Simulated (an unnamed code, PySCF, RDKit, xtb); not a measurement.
# C7H6F2: ranking a sample of isomers, part 2 of 2

Which of a sample of isomers of C7H6F2 is the most stable in the gas at 298.15 K, and what are its properties? The sample is small against all isomers, and the most stable one of this formula need not be in it.

xtb, the unnamed code and PySCF; isolated molecules.

### Step 12. Putting it together

Energies in kcal/mol from c983a; G adds the thermal terms to the CCSD(T)/def2-SVP + MP2/def2-TZVPP - MP2/def2-SVP energy. The columns left of the relaxed level are at the tight-binding geometries.

```csv
label,SMILES,spin,GFN2-xTB,HF/STO-3G,r2SCAN-D4/def2-SVP,B3LYP/def2-SVP,HF/def2-SVP,MP2/def2-SVP,CCSD(T)/def2-SVP + MP2/def2-TZVPP - MP2/def2-SVP,G,share at equilibrium,T1
c983a,Cc1ccc(F)cc1F,singlet,0.0,0.0,0.0,0.0,0.0,0.0,0.0,0.0,100.0 %,0.011
c679a,FC1=C[C@@]2(F)[C@H]3[C@@H]1C[C@H]32,singlet,39.7,45.8,67.8,71.1,71.6,64.1,63.9,66.2,< 0.1 %,0.011
c942a,CC1=C(F)[C@H]2[C@@H]3[C@H]2[C@]13F,singlet,56.3,70.2,79.1,82.8,84.0,77.3,79.0,78.9,< 0.1 %,0.011
```

Lowest found: c983a, `Cc1ccc(F)cc1F`, a singlet. Bond lengths: C1–C2 1.506 Å, C2–C3 1.402 Å, C3–C4 1.399 Å, C4–C5 1.392 Å, C5–C6 1.394 Å, C2–C7 1.402 Å, C6–C7 1.391 Å, C5–F8 1.340 Å, C7–F9 1.344 Å, C1–H10 1.102 Å, C1–H11 1.099 Å, C1–H12 1.102 Å, C3–H13 1.093 Å, C4–H14 1.091 Å, C6–H15 1.090 Å. Some angles: C1–C2–C3 123.2°, C1–C2–C7 120.3°, C3–C2–C7 116.5°, C2–C3–C4 122.1°, C3–C4–C5 118.6°, C4–C5–C6 121.7°, C4–C5–F8 119.5°, C6–C5–F8 118.8°, C5–C6–C7 117.7°, C2–C7–C6 123.3°.

```xyz
15

C    -0.6881   -2.4142    1.1117
C    -0.7149   -1.1392    0.3104
C    -0.0921   -1.0052   -0.9387
C    -0.1307    0.1897   -1.6644
C    -0.8107    1.2770   -1.1234
C    -1.4476    1.1995    0.1139
C    -1.3834   -0.0089    0.8007
F    -0.8593    2.4307   -1.8033
F    -1.9928   -0.0974    1.9948
H    -1.7063   -2.7932    1.2992
H    -0.1235   -3.1974    0.5858
H    -0.2221   -2.2590    2.0986
H     0.4397   -1.8644   -1.3560
H     0.3559    0.2875   -2.6361
H    -1.9788    2.0550    0.5321
```

### Step 13. Density, orbitals and dipole (PBE0/def2-SVPD)

File input.yaml:

```yaml
crystal:
  periodic: [false, false, false]
  atoms:
    - symbol: C
      position_ang: [-0.688094, -2.414228, 1.111672]
    - symbol: C
      position_ang: [-0.714911, -1.139174, 0.310406]
    - symbol: C
      position_ang: [-0.092141, -1.005228, -0.938708]
    - symbol: C
      position_ang: [-0.130664, 0.189709, -1.664420]
    - symbol: C
      position_ang: [-0.810713, 1.277004, -1.123356]
    - symbol: C
      position_ang: [-1.447589, 1.199471, 0.113864]
    - symbol: C
      position_ang: [-1.383373, -0.008909, 0.800653]
    - symbol: F
      position_ang: [-0.859261, 2.430717, -1.803349]
    - symbol: F
      position_ang: [-1.992830, -0.097381, 1.994774]
    - symbol: H
      position_ang: [-1.706276, -2.793175, 1.299202]
    - symbol: H
      position_ang: [-0.123458, -3.197379, 0.585797]
    - symbol: H
      position_ang: [-0.222075, -2.259002, 2.098615]
    - symbol: H
      position_ang: [0.439705, -1.864394, -1.356009]
    - symbol: H
      position_ang: [0.355936, 0.287533, -2.636132]
    - symbol: H
      position_ang: [-1.978776, 2.054996, 0.532124]
basis:
  gaussian:
    orbitals: def2-SVPD
hamiltonian:
  xc: {name: PBE0}
output: {forces: true, orbitals: {seedname: orbitals}}
```

Launch:

```bash
dft run input.yaml --threads 4 --pin off --max-ram 7830MiB --events-out events.jsonl --progress --plain --runs-dir runs
```

The log of the run (excerpt; [...] marks lines left out):

```text
Warning: RAYON_NUM_THREADS=4 ignored (pool sized by the plan → 4); use --threads N
Functional definition: PBE0
  name "PBE0"
[...]
1937 factors; their error is unknown
[...]
mean field -12767.89478345 eV, -469.2114789020 hartree, gradient 6.1e-5 eV, S^2 0.000000; 0 other end points of the search recorded, 0 dependent functions left out
[...]
reference -12767.89482384 eV, -469.2114803863 hartree; 33, 33 occupied and 201, 201 virtual orbitals, 1937 factors
[...]
Atom 10 at    -0.123458    -3.197379     0.585797 Å, force    -0.041739     0.083651     0.024906 eV/Å
Atom 11 at    -0.222075    -2.259002     2.098615 Å, force    -0.032214     0.007154    -0.084939 eV/Å
Atom 12 at     0.439705    -1.864394    -1.356009 Å, force    -0.026611     0.042590     0.021850 eV/Å
Atom 13 at     0.355936     0.287533    -2.636132 Å, force    -0.013700    -0.020934     0.039916 eV/Å
Atom 14 at    -1.978776     2.054996     0.532124 Å, force     0.015401    -0.027276    -0.010840 eV/Å
Dipole moment:     0.146273    -0.338579    -0.046515 e Å
```

Wall time 7.5 s (4 threads of Arm Neoverse V1, shared host); peak memory 0.84 GiB.

### Step 14. Electronic excitations (TD-PBE0/def2-SVPD)

An in-house driver calls PySCF's response routines at TD-PBE0/def2-SVPD; it has no typed input.

The log of the run:

```text
coarse grid: 13496 points
cycle   1  E = -469.0789616172  dE =  1.376e+00  |g| = 5.763e-01  |ddm| = 9.433e+00
cycle   2  E = -469.0365222670  dE =  4.244e-02  |g| = 7.615e-01  |ddm| = 2.104e+00
cycle   3  E = -469.1426104179  dE = -1.061e-01  |g| = 9.523e-02  |ddm| = 1.240e+00
cycle   4  E = -469.1445247924  dE = -1.914e-03  |g| = 3.940e-02  |ddm| = 3.893e-01
cycle   5  E = -469.1449168736  dE = -3.921e-04  |g| = 1.216e-02  |ddm| = 1.232e-01
cycle   6  E = -469.1449527216  dE = -3.585e-05  |g| = 3.373e-03  |ddm| = 5.127e-02
cycle   7  E = -469.1449554121  dE = -2.691e-06  |g| = 1.085e-03  |ddm| = 9.815e-03
final grid: 133896 points
cycle   8  E = -469.2114747303  dE = -3.190e-05  |g| = 8.957e-03  |ddm| = 2.005e-01
cycle   9  E = -469.2114574626  dE =  1.727e-05  |g| = 1.323e-02  |ddm| = 4.512e-02
cycle  10  E = -469.2114926963  dE = -3.523e-05  |g| = 1.283e-03  |ddm| = 2.559e-02
cycle  11  E = -469.2114930508  dE = -3.545e-07  |g| = 2.267e-04  |ddm| = 3.105e-03
cycle  12  E = -469.2114930589  dE = -8.098e-09  |g| = 1.440e-04  |ddm| = 9.927e-04
cycle  13  E = -469.2114930644  dE = -5.482e-09  |g| = 2.264e-05  |ddm| = 3.836e-04
cycle  14  E = -469.2114930645  dE = -1.327e-10  |g| = 6.837e-06  |ddm| = 9.760e-05
converged SCF energy = -469.2114930645

Static polarisability (au): isotropic 81.492, principal 50.926 89.024 104.526

Singlet excitations
state   eV       nm        f      main configurations
  1   5.2685    235.3   0.02006   H->L 0.72, H-1->L+1 0.27
  2   6.0655    204.4   0.01533   H->L+1 0.59, H-1->L 0.40
  3   6.7556    183.5   0.00132   H->L+2 0.96
  4   6.9077    179.5   0.55983   H-1->L 0.57, H->L+1 0.38
  5   7.0263    176.5   0.58020   H-1->L+1 0.70, H->L 0.26
  6   7.1235    174.0   0.00002   H->L+3 0.95
  7   7.3071    169.7   0.00012   H-1->L+2 0.94
  8   7.4120    167.3   0.00339   H->L+4 0.94

Triplet excitations (Tamm-Dancoff, eV): 4.0127 4.3888 4.6829
```

The roots found:

```csv
excited state,energy (eV),strength
1,5.269,0.0201
2,6.066,0.0153
3,6.756,0.0013
4,6.908,0.5598
5,7.026,0.5802
6,7.123,0.0000
7,7.307,0.0001
8,7.412,0.0034
```

### Step 15. NMR shieldings (GIAO PBE0/pcSseg-1)

An in-house driver calls PySCF's response routines at GIAO PBE0/pcSseg-1; it has no typed input.

The log of the run:

```text
coarse grid: 13496 points
cycle   1  E = -469.3434880729  dE =  1.454e+00  |g| = 6.184e-01  |ddm| = 3.783e+00
cycle   2  E = -469.2964891447  dE =  4.700e-02  |g| = 8.273e-01  |ddm| = 1.191e+00
cycle   3  E = -469.4124232165  dE = -1.159e-01  |g| = 9.606e-02  |ddm| = 7.174e-01
cycle   4  E = -469.4143102443  dE = -1.887e-03  |g| = 4.054e-02  |ddm| = 1.206e-01
cycle   5  E = -469.4147115532  dE = -4.013e-04  |g| = 1.274e-02  |ddm| = 4.359e-02
cycle   6  E = -469.4147505505  dE = -3.900e-05  |g| = 3.209e-03  |ddm| = 1.423e-02
cycle   7  E = -469.4147528483  dE = -2.298e-06  |g| = 1.181e-03  |ddm| = 4.404e-03
final grid: 133896 points
cycle   8  E = -469.4810875269  dE = -3.632e-05  |g| = 8.953e-03  |ddm| = 3.962e-02
cycle   9  E = -469.4810722752  dE =  1.525e-05  |g| = 1.308e-02  |ddm| = 2.067e-02
cycle  10  E = -469.4811053753  dE = -3.310e-05  |g| = 1.364e-03  |ddm| = 1.303e-02
cycle  11  E = -469.4811057399  dE = -3.646e-07  |g| = 2.406e-04  |ddm| = 1.378e-03
cycle  12  E = -469.4811057483  dE = -8.332e-09  |g| = 1.593e-04  |ddm| = 3.383e-04
cycle  13  E = -469.4811057547  dE = -6.423e-09  |g| = 2.319e-05  |ddm| = 1.649e-04
cycle  14  E = -469.4811057548  dE = -1.304e-10  |g| = 7.951e-06  |ddm| = 2.680e-05
converged SCF energy = -469.4811057548

GIAO shielding tensors (ppm)
atom      isotropic    diamagn.    paramagn.     s11        s22        s33       span
  0 C      166.854     241.997     -75.143    156.825    158.664    185.074     28.249
  1 C       57.833     263.745    -205.912    -19.748     26.955    166.291    186.040
  2 C       46.693     253.760    -207.067    -54.374     36.898    157.553    211.927
  3 C       68.044     256.469    -188.425    -15.859     55.214    164.776    180.634
  4 C       13.513     254.259    -240.746    -71.062     27.673     83.927    154.989
  5 C       75.448     258.827    -183.378     10.391     59.301    156.652    146.262
  6 C       13.660     251.054    -237.394    -71.268     29.998     82.251    153.518
  7 F      285.966     477.810    -191.845    209.059    290.322    358.515    149.456
  8 F      283.132     476.562    -193.430    205.832    270.817    372.746    166.914
  9 H       28.749      25.962       2.787     24.071     27.244     34.934     10.863
 10 H       29.308      28.362       0.947     24.200     28.540     35.185     10.986
 11 H       28.749      27.731       1.018     24.065     27.254     34.928     10.864
 12 H       23.982      32.287      -8.304     20.359     23.952     27.636      7.277
 13 H       24.350      30.132      -5.782     20.833     25.328     26.889      6.057
 14 H       24.390      29.531      -5.141     20.596     25.141     27.433      6.836
```

Isotropic shieldings, averaged over atoms that the bond graph makes equivalent (absolute, not shifts):

```csv
atoms,shielding (ppm)
C1,166.9
C2,57.8
C3,46.7
C4,68.0
C5,13.5
C6,75.4
C7,13.7
F8,286.0
F9,283.1
"H10, H11, H12",28.94
H13,23.98
H14,24.35
H15,24.39
```

### Step 16. The cation at the same geometry (PBE0/def2-SVPD)

File input.yaml:

```yaml
crystal:
  periodic: [false, false, false]
  atoms:
    - {symbol: C, position_ang: [-0.688094, -2.414228, 1.111672]}
    - {symbol: C, position_ang: [-0.714911, -1.139174, 0.310406]}
    - {symbol: C, position_ang: [-0.092141, -1.005228, -0.938708]}
    - {symbol: C, position_ang: [-0.130664, 0.189709, -1.664420]}
    - {symbol: C, position_ang: [-0.810713, 1.277004, -1.123356]}
    - {symbol: C, position_ang: [-1.447589, 1.199471, 0.113864]}
    - {symbol: C, position_ang: [-1.383373, -0.008909, 0.800653]}
    - {symbol: F, position_ang: [-0.859261, 2.430717, -1.803349]}
    - {symbol: F, position_ang: [-1.992830, -0.097381, 1.994774]}
    - {symbol: H, position_ang: [-1.706276, -2.793175, 1.299202]}
    - {symbol: H, position_ang: [-0.123458, -3.197379, 0.585797]}
    - {symbol: H, position_ang: [-0.222075, -2.259002, 2.098615]}
    - {symbol: H, position_ang: [0.439705, -1.864394, -1.356009]}
    - {symbol: H, position_ang: [0.355936, 0.287533, -2.636132]}
    - {symbol: H, position_ang: [-1.978776, 2.054996, 0.532124]}
basis:
  gaussian:
    orbitals: def2-SVPD
total_charge: 1
magnetization:
  spin_polarized: true
  initial_magnetization: 1
hamiltonian:
  xc: pbe0
```

Launch:

```bash
dft run input.yaml --threads 4 --pin off --max-ram 7830MiB --events-out events.jsonl --progress --plain --runs-dir runs
```

The log of the run (excerpt; [...] marks lines left out):

```text
Warning: RAYON_NUM_THREADS=4 ignored (pool sized by the plan → 4); use --threads N
Functional definition: PBE0
  name "PBE0"
[...]
1937 factors; their error is unknown
[...]
mean field -12758.90694831 eV, -468.8811820527 hartree, gradient 1.7e-5 eV, S^2 0.766075; 2 other end points of the search recorded, 0 dependent functions left out
reference -12758.90698952 eV, -468.8811835670 hartree; 33, 32 occupied and 201, 202 virtual orbitals, 1937 factors
Total energy: -12758.90698952 eV, -468.8811835670 hartree
```

Run time: 15 s. Hardware: 4 threads of Arm Neoverse V1, shared host; peak memory 1 GiB.

Difference from the parent: 8.99 eV.

### Step 17. The anion at the same geometry (PBE0/def2-SVPD)

input.yaml, as its differences from that of step 16:

```diff
@@ -1 +1,3 @@
+basis:
+  gaussian: {orbitals: def2-SVPD}
 crystal:
@@ -18,10 +20,5 @@
     - {symbol: H, position_ang: [-1.978776, 2.054996, 0.532124]}
-basis:
-  gaussian:
-    orbitals: def2-SVPD
-total_charge: 1
-magnetization:
-  spin_polarized: true
-  initial_magnetization: 1
-hamiltonian:
-  xc: pbe0
+magnetization: {spin_polarized: true, initial_magnetization: 1}
+hamiltonian: {xc: {name: PBE0}}
+total_charge: -1
+scf: {lower_state_search: "off"}
```

Launch:

```bash
dft run input.yaml --threads 4 --pin off --max-ram 7830MiB --events-out events.jsonl --progress --plain --runs-dir runs
```

The log of the run (excerpt; [...] marks lines left out):

```text
Warning: RAYON_NUM_THREADS=4 ignored (pool sized by the plan → 4); use --threads N
Functional definition: PBE0
  name "PBE0"
[...]
1937 factors; their error is unknown
[...]
mean field -12766.76921300 eV, -469.1701149508 hartree, gradient 9.7e-6 eV, S^2 0.758861; 0 other end points of the search recorded, 0 dependent functions left out
reference -12766.76925493 eV, -469.1701164918 hartree; 34, 33 occupied and 200, 201 virtual orbitals, 1937 factors
Total energy: -12766.76925493 eV, -469.1701164918 hartree
Checks for a lower state left out: stability, starts, cluster_reference, orbital_swaps, neighbouring_geometries, increment
```

Wall time 9.3 s (4 threads of Arm Neoverse V1, shared host); peak memory 0.93 GiB.

Parent less the species with the added electron: -1.13 eV. The extra electron isn't bound at this geometry, so the number measures the basis, not the molecule.

### Step 18. The triplet at the same geometry (PBE0/def2-SVPD)

input.yaml, as its differences from that of step 17:

```diff
@@ -1,3 +1 @@
-basis:
-  gaussian: {orbitals: def2-SVPD}
 crystal:
@@ -20,5 +18,9 @@
     - {symbol: H, position_ang: [-1.978776, 2.054996, 0.532124]}
-magnetization: {spin_polarized: true, initial_magnetization: 1}
-hamiltonian: {xc: {name: PBE0}}
-total_charge: -1
-scf: {lower_state_search: "off"}
+basis:
+  gaussian:
+    orbitals: def2-SVPD
+magnetization:
+  spin_polarized: true
+  initial_magnetization: 2
+hamiltonian:
+  xc: {name: PBE0}
```

Launch:

```bash
dft run input.yaml --threads 4 --pin off --max-ram 7830MiB --events-out events.jsonl --progress --plain --runs-dir runs
```

The log of the run (excerpt; [...] marks lines left out):

```text
Warning: RAYON_NUM_THREADS=4 ignored (pool sized by the plan → 4); use --threads N
Functional definition: PBE0
  name "PBE0"
[...]
1937 factors; their error is unknown
[...]
mean field -12763.73533962 eV, -469.0586221603 hartree, gradient 1.2e-5 eV, S^2 2.052869; 4 other end points of the search recorded, 0 dependent functions left out
reference -12763.73538036 eV, -469.0586236577 hartree; 34, 32 occupied and 200, 202 virtual orbitals, 1937 factors
Total energy: -12763.73538036 eV, -469.0586236577 hartree
```

Wall time 18 s (4 threads of Arm Neoverse V1, shared host); peak memory 1 GiB.

It lies 4.16 eV above the singlet.

### Step 19. Outcome

This closing draws on all 2 parts.

| quantity | value |
| --- | --- |
| lowest structure found | Cc1ccc(F)cc1F, singlet |
| next finalist | FC1=C[C@@]2(F)[C@H]3[C@@H]1C[C@H]32, singlet, 66.2 kcal/mol higher in G |
| share at equilibrium, among the finalists | 100.0 % |
| funnel | 21 starts, 20 minima at GFN2-xTB, 7 screening runs, 3 relaxed, 3 ranked |
| dipole moment (PBE0/def2-SVPD) | 1.79 D |
| HOMO energy (PBE0/def2-SVPD) | -7.12 eV |
| LUMO energy (PBE0/def2-SVPD) | -0.67 eV |
| HOMO–LUMO gap (PBE0/def2-SVPD) | 6.45 eV |
| lowest excitation (TD-PBE0/def2-SVPD) | 5.27 eV (f = 0.020) |
| strongest of the states computed, same level | 7.03 eV (f = 0.580) |
| lowest triplet excitation, same level, Tamm-Dancoff | 4.01 eV |
| vertical ionisation energy | 8.99 eV |
| vertical electron affinity | -1.13 eV (unbound: the value depends on the basis) |
| vertical triplet less singlet | +4.16 eV |

The lowest structure found is `Cc1ccc(F)cc1F`. Among the finalists first place is clear (66.2 kcal/mol); structures outside the list aren't covered. GFN2-xTB, HF/STO-3G, r2SCAN-D4/def2-SVP, B3LYP/def2-SVP, HF/def2-SVP and MP2/def2-SVP already put its bonding pattern lowest among the structures in one piece. Lowest found is not proven lowest: the search is finite, and each finalist counts with one conformer. Only 13 drawn patterns were tried, so whole families of isomers are missing, and the result ranks this sample alone.
